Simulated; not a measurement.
**CH6ClGeN: rigid scan of one bond length in Python**

Wanted for CH6ClGeN: a rigid scan of one bond length. SMILES: C[NH][GeH2][Cl].

All numbers are computed with an electronic-structure code through its Python package. Level of theory: PBE0/def2-SVP.

## Step 1: The structure

Bond lengths: C1–N2 1.427 Å, N2–Ge3 1.851 Å, Ge3–Cl4 2.140 Å, C1–H5 1.163 Å, C1–H6 1.160 Å, C1–H7 1.100 Å, N2–H8 1.002 Å, Ge3–H9 1.599 Å, Ge3–H10 1.558 Å. Angles (14 of 15 angles, heavy atoms first): C1–N2–Ge3 107.9°, N2–Ge3–Cl4 110.7°, C1–N2–H8 109.3°, Ge3–N2–H8 106.9°, N2–C1–H5 108.7°, N2–C1–H6 111.5°, N2–C1–H7 115.2°, N2–Ge3–H9 110.2°, N2–Ge3–H10 111.6°, Cl4–Ge3–H9 106.8°, Cl4–Ge3–H10 111.0°, H5–C1–H6 103.3°, H5–C1–H7 107.9°, H6–C1–H7 109.4°.

The script holds or builds the structure itself.

## Step 2: Script

The input, ch6clgen_scan.py:

```python
import dft as az
import numpy as np


def main() -> None:
    geometry_ang = [
        ('C', (0.0525, 1.0915, -0.8107)),
        ('N', (-0.228, -0.3073, -0.7951)),
        ('Ge', (0.2003, -0.9535, 0.8854)),
        ('Cl', (-0.0695, -3.0749, 0.9731)),
        ('H', (-0.2782, 1.5263, -1.8374)),
        ('H', (-0.6098, 1.6666, -0.0513)),
        ('H', (1.1071, 1.3601, -0.6535)),
        ('H', (-1.2118, -0.4498, -0.9199)),
        ('H', (1.7399, -0.6699, 1.211)),
        ('H', (-0.6194, -0.2402, 2.0014)),
    ]
    molecule = az.Crystal.molecule()
    for symbol, xyz in geometry_ang:
        molecule = molecule.atom(symbol, xyz)

    symbols = [site.symbol for site in molecule.cartesian_sites]
    start = np.array([site.position_ang for site in molecule.cartesian_sites])
    axis = (start[2] - start[1]) / np.linalg.norm(start[2] - start[1])
    moving = [2, 3, 8, 9]
    lengths, energies = [1.629, 1.703, 1.777, 1.851, 1.925, 1.999, 2.073, 2.184], []
    for length in lengths:
        xyz = start.copy()
        xyz[moving] += (length - np.linalg.norm(start[2] - start[1])) * axis
        point = az.Crystal.molecule()
        for symbol, xyz in zip(symbols, xyz):
            point = point.atom(symbol, xyz.tolist())
        base = (
            point.calculation()
            .basis(gaussian='def2-SVP')
            .functional('pbe0')
        )
        data = base.run(threads=1).report
        energies.append(data['free_energy_ev'])
        print(f'r = {length:6.3f} A  E = {energies[-1]:.5f} eV  <S^2> = {abs(data["mean_field"]["state"]["spin_squared"]):.3f}')

    fit = np.polynomial.Polynomial.fit(lengths, np.array(energies) - min(energies), 4).convert()
    roots = [r.real for r in fit.deriv().roots() if abs(r.imag) < 1e-9 and fit.deriv(2)(r.real) > 0]
    r_e = min(roots, key=lambda r: abs(r - lengths[int(np.argmin(energies))]))
    print(f'minimum of the fit at {r_e:.4f} A, force constant {fit.deriv(2)(r_e):.2f} eV/A^2')


if __name__ == '__main__':
    main()
```

## Step 3: The calls as engine input

The engine receives this input (first run):

```yaml
crystal:
  periodic: [false, false, false]
  atoms:
    - { symbol: C, position_ang: [0.0525, 1.0915, -0.8107] }
    - { symbol: "N", position_ang: [-0.228, -0.3073, -0.7951] }
    - { symbol: Ge, position_ang: [0.14899258744087124, -0.8760896567926477, 0.6840875862581931] }
    - { symbol: Cl, position_ang: [-0.12080741255912877, -2.9974896567926477, 0.7717875862581931] }
    - { symbol: H, position_ang: [-0.2782, 1.5263, -1.8374] }
    - { symbol: H, position_ang: [-0.6098, 1.6666, -0.0513] }
    - { symbol: H, position_ang: [1.1071, 1.3601, -0.6535] }
    - { symbol: H, position_ang: [-1.2118, -0.4498, -0.9199] }
    - { symbol: H, position_ang: [1.6885925874408712, -0.5924896567926478, 1.0096875862581933] }
    - { symbol: H, position_ang: [-0.6707074125591287, -0.16278965679264767, 1.800087586258193] }
basis:
  gaussian:
    orbitals: def2-SVP
hamiltonian:
  xc: pbe0
```

## Step 4: Launch

Started as:

```sh
> python ch6clgen_scan.py
```

Standard output:

```text
r =  1.629 A  E = -71638.42997 eV  <S^2> = 0.000
r =  1.703 A  E = -71638.91529 eV  <S^2> = 0.000
r =  1.777 A  E = -71639.15460 eV  <S^2> = 0.000
r =  1.851 A  E = -71639.22053 eV  <S^2> = 0.000
r =  1.925 A  E = -71639.16586 eV  <S^2> = 0.000
r =  1.999 A  E = -71639.02884 eV  <S^2> = 0.000
r =  2.073 A  E = -71638.83730 eV  <S^2> = 0.000
r =  2.184 A  E = -71638.49037 eV  <S^2> = 0.000
minimum of the fit at 1.8491 A, force constant 22.36 eV/A^2
```

It took 30 s on 1 thread of Arm Neoverse V2, shared host; peak memory 0.31 GiB.

## Step 5: What changed from run to run

The engine's inputs for some of the other runs:

Run 2, against run 1:

```diff
@@ -6,2 +6,2 @@
-    - { symbol: Ge, position_ang: [0.14899258744087124, -0.8760896567926477, 0.6840875862581931] }
-    - { symbol: Cl, position_ang: [-0.12080741255912877, -2.9974896567926477, 0.7717875862581931] }
+    - { symbol: Ge, position_ang: [0.1661180947893209, -0.9019278609686182, 0.7512821113552505] }
+    - { symbol: Cl, position_ang: [-0.1036819052106791, -3.0233278609686183, 0.8389821113552505] }
@@ -12,2 +12,2 @@
-    - { symbol: H, position_ang: [1.6885925874408712, -0.5924896567926478, 1.0096875862581933] }
-    - { symbol: H, position_ang: [-0.6707074125591287, -0.16278965679264767, 1.800087586258193] }
+    - { symbol: H, position_ang: [1.705718094789321, -0.6183278609686182, 1.0768821113552505] }
+    - { symbol: H, position_ang: [-0.653581905210679, -0.18862786096861817, 1.8672821113552502] }
```

Run 5, against run 1:

```diff
@@ -6,2 +6,2 @@
-    - { symbol: Ge, position_ang: [0.14899258744087124, -0.8760896567926477, 0.6840875862581931] }
-    - { symbol: Cl, position_ang: [-0.12080741255912877, -2.9974896567926477, 0.7717875862581931] }
+    - { symbol: Ge, position_ang: [0.21749461683466983, -0.9794424734965297, 0.9528656866464222] }
+    - { symbol: Cl, position_ang: [-0.05230538316533018, -3.1008424734965296, 1.0405656866464221] }
@@ -12,2 +12,2 @@
-    - { symbol: H, position_ang: [1.6885925874408712, -0.5924896567926478, 1.0096875862581933] }
-    - { symbol: H, position_ang: [-0.6707074125591287, -0.16278965679264767, 1.800087586258193] }
+    - { symbol: H, position_ang: [1.75709461683467, -0.6958424734965297, 1.2784656866464224] }
+    - { symbol: H, position_ang: [-0.6022053831653301, -0.26614247349652964, 2.068865686646422] }
```

Run 7, against run 1:

```diff
@@ -6,2 +6,2 @@
-    - { symbol: Ge, position_ang: [0.14899258744087124, -0.8760896567926477, 0.6840875862581931] }
-    - { symbol: Cl, position_ang: [-0.12080741255912877, -2.9974896567926477, 0.7717875862581931] }
+    - { symbol: Ge, position_ang: [0.2517456315315691, -1.0311188818484707, 1.0872547368405368] }
+    - { symbol: Cl, position_ang: [-0.018054368468430906, -3.1525188818484704, 1.1749547368405366] }
@@ -12,2 +12,2 @@
-    - { symbol: H, position_ang: [1.6885925874408712, -0.5924896567926478, 1.0096875862581933] }
-    - { symbol: H, position_ang: [-0.6707074125591287, -0.16278965679264767, 1.800087586258193] }
+    - { symbol: H, position_ang: [1.791345631531569, -0.7475188818484706, 1.4128547368405369] }
+    - { symbol: H, position_ang: [-0.5679543684684308, -0.31781888184847057, 2.2032547368405364] }
```

Lines on the test bed's own set-up are left out of the output.

## Step 6: What each run gave

One row for each of the 8 runs:

```
run  distance (Å)  energy from run 4 (eV)  SCF cycles  CPU time (s)
  1          1.63                  0.7906          17           4.1
  2          1.70                  0.3052          17           3.8
  3          1.78                  0.0659          17           3.8
  4          1.85                  0.0000          17           3.7
  5          1.93                  0.0547          17           3.9
  6          2.00                  0.1917          17           3.6
  7          2.07                  0.3832          17           3.6
  8          2.18                  0.7302          17           3.7
```

## Step 7: Outcome

```
                        quantity     value
bond length at the fit's minimum  1.8491 Å
                   runs compared         8
                 range of energy  0.791 eV
      lowest point, distance (Å)      1.85
```

In words: The lowest point, at 1.85, lies inside the range. The ends stand 0.791 and 0.73 eV above it. Notes:
- The rest of the molecule is held rigid at a force-field or estimated start geometry, and the basis set is modest; single-reference methods fail as a bond breaks.
- The orbitals are restricted, so S² is zero by construction.
